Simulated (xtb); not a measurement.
# C4H12S2Sn2 (cyclo-(Me2SnS)2) at GFN2-xTB

Wanted: a geometry optimisation of C4H12S2Sn2 (cyclo-(Me2SnS)2). 

The calculation is run with xtb 6.7.1 later snapshot.

2 further runs of the same task are left out: 2 set aside as unsound or not needed.

## (1) The structure to begin with

C4H12S2Sn2: 20 atoms, total charge 0, spin state singlet. All atoms were displaced at random from a relaxed shape. The run starts from this shape.

Some bond lengths: Sn1–C2 2.322 Å, Sn1–C3 2.101 Å, Sn1–S4 2.427 Å, S4–Sn5 2.520 Å, Sn5–C6 2.208 Å, Sn5–C7 2.133 Å, Sn1–S8 2.315 Å, Sn5–S8 2.539 Å, C2–H9 1.150 Å, C2–H10 1.158 Å, C2–H11 1.117 Å, C3–H12 1.019 Å, C3–H13 1.227 Å, C3–H14 0.993 Å, C6–H15 0.965 Å, C6–H16 1.182 Å. Some angles: C2–Sn1–C3 115.1°, C2–Sn1–S4 108.8°, C2–Sn1–S8 109.1°, C3–Sn1–S4 114.4°, C3–Sn1–S8 111.8°, S4–Sn1–S8 95.9°, Sn1–S4–Sn5 86.9°, S4–Sn5–C6 106.4°, S4–Sn5–C7 109.4°, S4–Sn5–S8 88.2°.

## (2) A structure relaxation at GFN2-xTB

input.inp reads:

```
$opt
   hessian=lindh-d2
$end
```

input.xyz reads:

```xyz
20
C4H12S2Sn2
Sn     0.14963000     1.45354000    -0.63489000
C     -1.42832000     3.04797000    -0.03633000
C      1.63899000     2.12712000    -1.95451000
S     -1.00304000    -0.55449000    -1.36304000
Sn     0.02513000    -1.70284000     0.63093000
C     -1.63463000    -2.15401000     2.01563000
C      1.50675000    -3.08556000    -0.03553000
S      1.05455000     0.52471000     1.28250000
H     -1.99574000     2.76721000     0.92373000
H     -2.24854000     2.99875000    -0.85284000
H     -1.04552000     4.09272000     0.05837000
H      1.72047000     1.50880000    -2.76092000
H      1.46408000     3.22665000    -2.47013000
H      2.50948000     2.26125000    -1.49571000
H     -1.40112000    -1.93299000     2.92600000
H     -1.85909000    -3.31052000     1.91718000
H     -2.61905000    -1.69399000     1.73542000
H      1.01613000    -3.92726000    -0.33513000
H      2.12724000    -3.31408000     0.87256000
H      2.10541000    -2.57172000    -0.68828000
```

The run is started by

```console
$ xtb input.xyz -u 0 -o tight -I input.inp --gfn2 > run.log
```

The program printed:

```text
* xtb version 6.7.1
[...]
          :  # basis functions                  68          :
[...]
          :  # electrons                        48          :
[...]
          :  Hamiltonian                  GFN2-xTB          :
[...]
          :  net charge                          0          :
          :  unpaired electrons                  0          :
[...]
   *** convergence criteria satisfied after 18 iterations ***
[...]
   *** GEOMETRY OPTIMIZATION CONVERGED AFTER 32 ITERATIONS ***
[...]
   *** convergence criteria satisfied after 3 iterations ***
[...]
         ::                     SUMMARY                     ::
         :::::::::::::::::::::::::::::::::::::::::::::::::::::
         :: total energy             -25.407673624865 Eh    ::
         :: gradient norm              0.000416292111 Eh/a0 ::
         :: HOMO-LUMO gap              2.044464469237 eV    ::
         ::.................................................::
         :: SCC energy               -25.640842353802 Eh    ::
         :: -> isotropic ES            0.028205615979 Eh    ::
         :: -> anisotropic ES         -0.002728989249 Eh    ::
         :: -> anisotropic XC          0.014191664382 Eh    ::
         :: -> dispersion             -0.018533511514 Eh    ::
         :: repulsion energy           0.233168728937 Eh    ::
         :: add. restraining           0.000000000000 Eh    ::
         :: total charge              -0.000000000000 e     ::
         :::::::::::::::::::::::::::::::::::::::::::::::::::::
[...]
        24        2.0000           -0.3677975             -10.0083 (HOMO)
        25                         -0.2926648              -7.9638 (LUMO)
[...]
     #   Z          covCN         q      C6AA      α(0)
     1  50          3.967     0.284   319.598    32.594
     2   6          3.644    -0.146    23.715     7.000
     3   6          3.644    -0.147    23.736     7.003
     4  16          1.749    -0.399   158.662    21.202
     5  50          3.968     0.284   319.593    32.594
     6   6          3.644    -0.147    23.726     7.002
     7   6          3.644    -0.146    23.710     6.999
     8  16          1.750    -0.401   158.720    21.206
     9   1          0.926     0.084     1.934     2.174
    10   1          0.926     0.066     2.127     2.281
    11   1          0.926     0.054     2.272     2.357
    12   1          0.926     0.082     1.959     2.189
    13   1          0.926     0.048     2.344     2.394
    14   1          0.926     0.076     2.021     2.223
[...]
molecular dipole:
                 x           y           z       tot (Debye)
 q only:        0.008       0.001       0.007
   full:        0.002      -0.004       0.005       0.017
molecular quadrupole (traceless):
[...]
          | TOTAL ENERGY              -25.407673624865 Eh   |
          | GRADIENT NORM               0.000416292111 Eh/α |
          | HOMO-LUMO GAP               2.044464469237 eV   |
           -------------------------------------------------
[...]
```

Standard error:

```text
normal termination of xtb
```

It also wrote xtbopt.xyz:

```text
20
 energy: -25.407673624865 gnorm: 0.000416292111 xtb: 6.7.1
Sn           0.04808475747644        1.55663327378316       -0.62766437681337
C           -1.50045488949619        3.02486777682151       -0.05245237170851
C            1.65594995353902        2.17239665739680       -2.01617529397787
S           -1.00359316104874       -0.52218001712392       -1.39845986235940
Sn          -0.04506467644007       -1.58203308060777        0.59332361586655
C           -1.64012226957369       -2.19236766386862        1.99749850055268
C            1.50198620270153       -3.05165862863526        0.01928683749363
S            1.00657884425296        0.49479738240931        1.36309579142188
H           -2.00924152072767        2.67249346193054        0.83904528026354
H           -2.20634120540598        3.12304236732165       -0.86859876143056
H           -1.02768559348119        3.97861826952211        0.14506399997119
H            1.78193977927259        1.40436664130663       -2.77191904727264
H            1.38215892306402        3.10900420451816       -2.48439861801846
H            2.57389851303150        2.29485491831546       -1.45219295686173
H           -1.30433564761403       -1.99936461638946        3.00981558321502
H           -1.84152896495420       -3.24822539801032        1.86985000013488
H           -2.53595705944935       -1.61737141557967        1.78670214106260
H            1.02087826471683       -3.91031755421672       -0.43248785964477
H            2.04408579715247       -3.35503844164768        0.90646669787497
H            2.18157395298413       -2.59125813724719       -0.69078929976872
```

It took 0.49 s on 1 thread of Arm Neoverse V2, shared host.

The path in brief:

```
step  energy from the first frame kept (eV)
   0                                 0.0000
   2                                -1.6499
   4                                -1.7125
   6                                -1.7262
   8                                -1.7348
  10                                -1.7352
  12                                -1.7354
  14                                -1.7355
  16                                -1.7355
  18                                -1.7356
  20                                -1.7359
  22                                -1.7359
  24                                -1.7360
  26                                -1.7361
  28                                -1.7361
  30                                -1.7362
  31                                -1.7362
```

After the run. Some bond lengths: Sn1–C2 2.210 Å, Sn1–C3 2.212 Å, Sn1–S4 2.454 Å, S4–Sn5 2.451 Å, Sn5–C6 2.211 Å, Sn5–C7 2.210 Å, Sn1–S8 2.451 Å, Sn5–S8 2.452 Å, C2–H9 1.085 Å, C2–H10 1.084 Å, C2–H11 1.083 Å, C3–H12 1.085 Å, C3–H13 1.082 Å, C3–H14 1.084 Å, C6–H15 1.084 Å, C6–H16 1.082 Å. Some angles: C2–Sn1–C3 119.2°, C2–Sn1–S4 110.1°, C2–Sn1–S8 110.5°, C3–Sn1–S4 110.5°, C3–Sn1–S8 110.3°, S4–Sn1–S8 93.2°, Sn1–S4–Sn5 86.8°, S4–Sn5–C6 110.7°, S4–Sn5–C7 110.5°, S4–Sn5–S8 93.2°.

## (3) Results

Level: GFN2-xTB.

| quantity | value |
| --- | --- |
| total energy at the end | -25.40767 Eh |
| dipole moment | 0.02 D |
| HOMO energy | -10.01 eV |
| LUMO energy | -7.96 eV |
| HOMO–LUMO gap | 2.04 eV |
| dispersion energy | -48.66 kJ/mol |
| mean polarisability (D4 model) | 162.8 bohr³ |

At the final geometry: Some bond lengths: Sn1–C2 2.210 Å, Sn1–C3 2.212 Å, Sn1–S4 2.454 Å, S4–Sn5 2.451 Å, Sn5–C6 2.211 Å, Sn5–C7 2.210 Å, Sn1–S8 2.451 Å, Sn5–S8 2.452 Å, C2–H9 1.085 Å, C2–H10 1.084 Å, C2–H11 1.083 Å, C3–H12 1.085 Å, C3–H13 1.082 Å, C3–H14 1.084 Å, C6–H15 1.084 Å, C6–H16 1.082 Å. Some angles: C2–Sn1–C3 119.2°, C2–Sn1–S4 110.1°, C2–Sn1–S8 110.5°, C3–Sn1–S4 110.5°, C3–Sn1–S8 110.3°, S4–Sn1–S8 93.2°, Sn1–S4–Sn5 86.8°, S4–Sn5–C6 110.7°, S4–Sn5–C7 110.5°, S4–Sn5–S8 93.2°. The optimisation took 32 steps and changed the energy by -1.736 eV. Mulliken charges run from -0.40 on S8 to +0.28 on Sn5.
